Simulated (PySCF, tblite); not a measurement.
**C₃H₈AsBO: geometry, infrared bands and NMR shifts**

Aim: predict the infrared bands and NMR shifts of C₃H₈AsBO (`C=C(C)OB[AsH2]`).

Computed with tblite 0.8.0 and PySCF 2.14.0, with density-fitted response routines of our own, on a single molecule in the gas phase. Atoms count from 0, in the outputs and in this text.

## 1. The molecule as given

14 atoms, charge 0, multiplicity 1; geometry from: force field or distance geometry start.

Bonds of the start (Å): C0–C1 1.31, C1–C2 1.48, C1–O3 1.39, O3–B4 1.50, B4–As5 2.03, C0–H6 1.08, C0–H7 1.10, C2–H8 1.12, C2–H9 1.12, C2–H10 1.12, B4–H11 1.21, As5–H12 1.57, As5–H13 1.56.

## 2. Geometry optimisation with GFN2-xTB

Job settings and geometry (Å):

```
{"job": {"kind": "relax", "xc": "GFN2-xTB", "basis": "xTB"}, "charge": 0, "multiplicity": 1}
C     -0.779300     1.006800    -0.972000
C     -0.985900     0.122500    -0.023300
C     -2.321100    -0.402200     0.342800
O      0.128100    -0.336300     0.671000
B      1.367600    -0.778200    -0.043300
As     3.103100    -0.187600     0.824700
H      0.184400     1.400800    -1.246900
H     -1.680300     1.355500    -1.491700
H     -3.066600     0.154900    -0.288200
H     -2.590600    -0.162200     1.400700
H     -2.407000    -1.505200     0.163600
H      1.266000    -0.706800    -1.243300
H      3.520500     1.256800     0.375600
H      4.260400    -1.219300     0.628200
```

On the command line:

```
> OMP_NUM_THREADS=1 python probes_run.py task.json out
```

The driver reads the jobs from task.json and runs them one after another.

Output:

```text
step      E/eV     max force
  0    -492.55479    3.512
  1    -493.11337    2.836
  2    -493.48487    4.998
  3    -493.79534    1.249
  4    -493.96016    1.123
  5    -494.09100    0.952
  6    -494.15199    0.742
  7    -494.25296    0.797
  8    -494.27829    0.590
  9    -494.31151    0.481
 10    -494.33234    0.376
 11    -494.35667    0.337
 12    -494.36831    0.349
 13    -494.38269    0.433
 14    -494.40080    0.427
 15    -494.41997    0.507
 16    -494.43325    0.384
 17    -494.43924    0.181
 18    -494.44189    0.168
 19    -494.44482    0.214
 20    -494.44820    0.249
 21    -494.45196    0.195
 22    -494.45685    0.265
 23    -494.46432    0.363
 24    -494.47382    0.361
 25    -494.48289    0.266
 26    -494.49068    0.226
 27    -494.49736    0.236
 28    -494.50301    0.280
 29    -494.50754    0.165
 30    -494.51001    0.118
 31    -494.51177    0.107
 32    -494.51380    0.166
 33    -494.51589    0.151
 34    -494.51800    0.098
 35    -494.51997    0.100
 36    -494.52160    0.119
 37    -494.52276    0.094
 38    -494.52353    0.074
 39    -494.52418    0.064
 40    -494.52481    0.069
 41    -494.52539    0.076
 42    -494.52586    0.062
 43    -494.52626    0.064
 44    -494.52668    0.068
 45    -494.52717    0.069
 46    -494.52759    0.054
 47    -494.52789    0.038
 48    -494.52814    0.048
 49    -494.52836    0.061
 50    -494.52854    0.046
 51    -494.52867    0.024
 52    -494.52877    0.026
 53    -494.52889    0.038
 54    -494.52908    0.045
 55    -494.52934    0.041
 56    -494.52967    0.056
 57    -494.53004    0.063
 58    -494.53045    0.056
 59    -494.53088    0.051
 60    -494.53126    0.052
 61    -494.53154    0.048
 62    -494.53177    0.039
 63    -494.53201    0.043
 64    -494.53224    0.039
 65    -494.53247    0.041
 66    -494.53268    0.040
 67    -494.53289    0.034
 68    -494.53308    0.027
 69    -494.53322    0.027
 70    -494.53333    0.026
 71    -494.53345    0.028
 72    -494.53361    0.033
 73    -494.53381    0.040
 74    -494.53400    0.039
 75    -494.53415    0.040
 76    -494.53428    0.046
 77    -494.53447    0.049
 78    -494.53473    0.046
 79    -494.53500    0.033
 80    -494.53522    0.037
 81    -494.53539    0.037
 82    -494.53558    0.035
 83    -494.53583    0.042
 84    -494.53613    0.045
 85    -494.53642    0.050
 86    -494.53668    0.047
 87    -494.53693    0.040
 88    -494.53712    0.039
 89    -494.53725    0.036
 90    -494.53735    0.025
 91    -494.53742    0.021
 92    -494.53748    0.016
 93    -494.53752    0.012
 94    -494.53754    0.016
 95    -494.53756    0.011
 96    -494.53758    0.009
```

Step by step: (not every step is listed)

| step | energy from step 0 (eV) | largest force (eV/Å) |
| --- | --- | --- |
| 0 | 0.0000 | 3.5123 |
| 1 | -0.5586 | 2.8361 |
| 2 | -0.9301 | 4.9985 |
| 3 | -1.2405 | 1.2488 |
| 4 | -1.4054 | 1.1225 |
| 5 | -1.5362 | 0.9518 |
| 6 | -1.5972 | 0.7424 |
| 7 | -1.6982 | 0.7968 |
| 8 | -1.7235 | 0.5905 |
| 16 | -1.8785 | 0.3839 |
| 24 | -1.9190 | 0.3606 |
| 32 | -1.9590 | 0.1657 |
| 40 | -1.9700 | 0.0695 |
| 48 | -1.9733 | 0.0481 |
| 56 | -1.9749 | 0.0556 |
| 64 | -1.9774 | 0.0389 |
| 72 | -1.9788 | 0.0327 |
| 80 | -1.9804 | 0.0370 |
| 88 | -1.9823 | 0.0391 |
| 91 | -1.9826 | 0.0206 |
| 92 | -1.9827 | 0.0158 |
| 93 | -1.9827 | 0.0122 |
| 94 | -1.9827 | 0.0156 |
| 95 | -1.9828 | 0.0110 |
| 96 | -1.9828 | 0.0093 |

Close pairs (by a distance rule), those that changed most:

| bond | before (Å) | after (Å) | change (Å) |
| --- | --- | --- | --- |
| O3–B4 | 1.497 | 1.330 | -0.167 |
| As5–H12 | 1.569 | 1.503 | -0.066 |
| As5–H13 | 1.563 | 1.506 | -0.057 |
| C2–H8 | 1.124 | 1.085 | -0.039 |
| C2–H10 | 1.121 | 1.090 | -0.031 |
| C2–H9 | 1.118 | 1.089 | -0.029 |
| C0–H7 | 1.097 | 1.074 | -0.023 |
| B4–H11 | 1.206 | 1.184 | -0.023 |

The end geometry stands in the next job.

## 3. Vibrational analysis with GFN2-xTB

Job settings and geometry (Å):

```
{"job": {"kind": "ir", "xc": "GFN2-xTB", "basis": "xTB"}, "charge": 0, "multiplicity": 1}
C     -0.978086     1.068173    -1.244725
C     -0.935676     0.256934    -0.199738
C     -2.126337    -0.385316     0.442408
O      0.238108    -0.045904     0.445601
B      1.393149    -0.412542    -0.102485
As     2.888234    -0.682243     1.250222
H     -0.084606     1.508206    -1.651151
H     -1.909381     1.322553    -1.714383
H     -3.042401    -0.080841    -0.053409
H     -2.172672    -0.105333     1.493912
H     -2.032631    -1.469934     0.391834
H      1.485705    -0.593321    -1.268524
H      3.369104     0.731909     1.080280
H      3.906812    -1.112814     0.228091
```

Output:

```text
mode    cm-1     km/mol
  1     -58.0      1.07
  2      83.8      1.57
  3      99.9      0.46
  4     112.0      0.72
  5     130.1      0.14
  6     201.3      0.84
  7     382.2      1.50
  8     448.1      2.05
  9     481.7      1.59
 10     559.5     23.47
 11     593.7      9.19
 12     705.4     45.72
 13     726.5      7.99
 14     779.7     46.17
 15     857.0     32.04
 16     867.8     15.73
 17     944.5      4.83
 18    1007.7      8.34
 19    1015.2    171.23
 20    1039.8      6.34
 21    1061.5    137.99
 22    1214.3      2.18
 23    1292.8    471.90
 24    1382.9     12.19
 25    1401.1      8.53
 26    1459.7      6.68
 27    1472.0      9.53
 28    1716.2     87.76
 29    1889.9    931.78
 30    1895.1    568.14
 31    2495.2    171.58
 32    3006.0     16.59
 33    3022.8     13.13
 34    3064.6     22.65
 35    3124.2      7.95
 36    3161.2     33.52
```

The strongest bands and the atoms that carry them (share of the mass-weighted mode):

| cm⁻¹ | km/mol | atoms |
| --- | --- | --- |
| 780 | 46.2 | H11 40 %, B4 27 %, H12 19 % |
| 1015 | 171.2 | H13 51 %, H12 48 % |
| 1062 | 138.0 | H11 69 %, B4 11 % |
| 1293 | 471.9 | O3 46 %, B4 40 %, C1 11 % |
| 1716 | 87.8 | C1 55 %, C0 38 % |
| 1890 | 931.8 | H13 70 %, H12 29 % |
| 1895 | 568.1 | H12 70 %, H13 29 % |
| 2495 | 171.6 | H11 93 % |

## 4. Shielding tensors: PBE0/pcSseg-1

The job, as its differences from that of step 3:

```diff
@@ -1,2 +1,2 @@
-{"job": {"kind": "ir", "xc": "GFN2-xTB", "basis": "xTB"}, "charge": 0, "multiplicity": 1}
+{"job": {"kind": "nmr", "xc": "PBE0", "basis": "pcSseg-1"}, "charge": 0, "multiplicity": 1}
 C     -0.978086     1.068173    -1.244725
```

Method: GIAO PBE0/pcSseg-1 NMR shielding, non-relativistic, gas phase.

Output:

```text
coarse grid: 53008 points
cycle   1  E = -2454.2146168164  dE = -1.769e-01  |g| = 8.663e-01  |ddm| = 3.340e+00
cycle   2  E = -2454.1576337106  dE =  5.698e-02  |g| = 9.214e-01  |ddm| = 1.010e+00
cycle   3  E = -2454.2833199369  dE = -1.257e-01  |g| = 2.339e-01  |ddm| = 7.566e-01
cycle   4  E = -2454.2920577663  dE = -8.738e-03  |g| = 5.943e-02  |ddm| = 1.672e-01
cycle   5  E = -2454.2925907117  dE = -5.329e-04  |g| = 2.188e-02  |ddm| = 5.709e-02
cycle   6  E = -2454.2927083763  dE = -1.177e-04  |g| = 4.618e-03  |ddm| = 2.055e-02
cycle   7  E = -2454.2927132325  dE = -4.856e-06  |g| = 7.440e-04  |ddm| = 5.009e-03
final grid: 112096 points
cycle   8  E = -2454.2927337270  dE = -8.384e-09  |g| = 8.600e-04  |ddm| = 2.276e-03
cycle   9  E = -2454.2927336442  dE =  8.288e-08  |g| = 1.108e-03  |ddm| = 2.004e-03
cycle  10  E = -2454.2927339052  dE = -2.610e-07  |g| = 1.420e-04  |ddm| = 9.973e-04
cycle  11  E = -2454.2927339105  dE = -5.278e-09  |g| = 3.713e-05  |ddm| = 1.582e-04
cycle  12  E = -2454.2927339107  dE = -2.610e-10  |g| = 6.773e-06  |ddm| = 2.983e-05
converged SCF energy = -2454.2927339107

GIAO shielding tensors (ppm)
atom      isotropic    diamagn.    paramagn.     s11        s22        s33       span
  0 C       87.011     255.979    -168.968     -2.995    110.688    153.338    156.333
  1 C       16.682     252.763    -236.081    -95.680     50.522     95.203    190.883
  2 C      162.558     246.006     -83.448    145.350    154.656    187.668     42.318
  3 O       29.404     398.904    -369.500   -119.198    -37.058    244.469    363.667
  4 B       41.319     193.214    -151.894    -26.875     54.662     96.170    123.044
  5 As    1898.318    2878.995    -980.676   1779.931   1904.596   2010.428    230.498
  6 H       27.192      32.505      -5.313     24.266     25.550     31.760      7.494
  7 H       27.154      30.614      -3.460     25.266     25.798     30.397      5.131
  8 H       29.813      28.390       1.423     25.766     28.633     35.040      9.274
  9 H       29.318      28.187       1.131     25.741     27.794     34.419      8.678
 10 H       29.701      28.726       0.975     26.193     28.210     34.700      8.507
 11 H       24.686      31.784      -7.098     21.060     23.611     29.387      8.328
 12 H       29.582      29.926      -0.343     22.759     24.550     41.437     18.679
 13 H       29.449      29.577      -0.127     22.748     23.982     41.618     18.870
```

Run time: 41 s. Hardware: 1 thread of Arm Neoverse N1, shared host; peak memory 0.82 GiB.

The references, computed at this level on geometries of the same kind, shield at (ppm): ¹H TMS 31.72, ¹³C TMS 186.9, ¹⁷O H2O 336.1, ¹¹B BF3·OEt2 100.1, ⁷⁵As AsH3 1989. Their shielding less the atom's gives the shift. The references are single molecules in the gas phase, so shifts against H2O, NH3, PH3, H3PO4 or CFCl3 are not on the usual liquid scales and can be off by tens of ppm. Shifts against hydride references such as AlH4− lie on their own scale. Atoms listed in one row are averaged.

| atoms | environment | σ (ppm) | δ (ppm) |
| --- | --- | --- | --- |
| C1 | alkene carbon bearing oxygen | 16.7 | 170.2 |
| C0 | β carbon of an enol-ether or enamine type C=C | 87.0 | 99.9 |
| C2 | allylic methyl carbon | 162.6 | 24.4 |
| H11 | hydrogen on a boron bonded to As, O | 24.69 | 7.03 |
| H7 | hydrogen on a β carbon of an enol-ether or enamine type C=C | 27.15 | 4.56 |
| H6 | hydrogen on a β carbon of an enol-ether or enamine type C=C | 27.19 | 4.52 |
| H12, H13 | hydrogen on an arsenic bonded to B | 29.52 | 2.20 |
| H8, H9, H10 | hydrogen on an allylic methyl carbon | 29.61 | 2.11 |
| O3 | oxygen bonded to C, B | 29.4 | 306.7 |
| B4 | boron bonded to As, O, H | 41.3 | 58.7 |
| As5 | arsenic bonded to B, 2 H | 1898 | 90 |

Charges from the same density, by scheme (e):

| atoms | Mulliken | IAO | Hirshfeld | ESP fit |
| --- | --- | --- | --- | --- |
| C0 | -0.15 | -0.38 | -0.13 | -0.71 |
| C1 | -0.02 | 0.22 | 0.09 | 0.51 |
| C2 | -0.18 | -0.43 | -0.12 | -0.63 |
| O3 | -0.44 | -0.32 | -0.13 | -0.34 |
| B4 | 0.38 | 0.09 | 0.13 | 0.49 |
| As5 | -0.30 | 0.07 | 0.03 | -0.27 |

Mayer bond orders: C0–C1 1.94, C1–C2 1.05, C1–O3 0.87, O3–B4 1.24, B4–As5 0.98.

## 5. Results

| quantity | value |
| --- | --- |
| strongest single infrared mode (GFN2-xTB) | 1890 cm⁻¹, 932 km/mol |
| zero-point energy (GFN2-xTB) | 62.5 kcal/mol |
| ¹³C shifts against TMS (PBE0/pcSseg-1) | 170.2, 99.9, 24.4 ppm |
| ¹H shifts against TMS (PBE0/pcSseg-1, means over atoms taken as alike) | 7.03, 4.56, 4.52, 2.20, 2.11 ppm |
| ¹⁷O shifts against H2O (PBE0/pcSseg-1) | 306.7 ppm |
| ¹¹B shifts against BF3·OEt2 (PBE0/pcSseg-1) | 58.7 ppm |
| ⁷⁵As shifts against AsH3 (PBE0/pcSseg-1) | 90 ppm |

Relaxing lowered the energy by 1.983 eV in 96 steps; the close pair that moved most is O3–B4, from 1.497 to 1.330 Å. The lowest mode is imaginary (58i cm⁻¹), so the xTB geometry is not a minimum. The strongest single mode, at 1890 cm⁻¹, moves mainly H13. GFN2-xTB is a fitted tight-binding method: band positions and strengths are rough. Its intensities can rank the bands wrongly. The most deshielded carbon is C1 (alkene carbon bearing oxygen), at 170.2 ppm: an sp2 carbon further deshielded by the attached heteroatom. At PBE0/pcSseg-1: The widest tensor belongs to O3: span 364 ppm, with a paramagnetic part of -370 ppm. Spin-orbit coupling is left out, which matters for shieldings and couplings at and beside the heavy atoms.
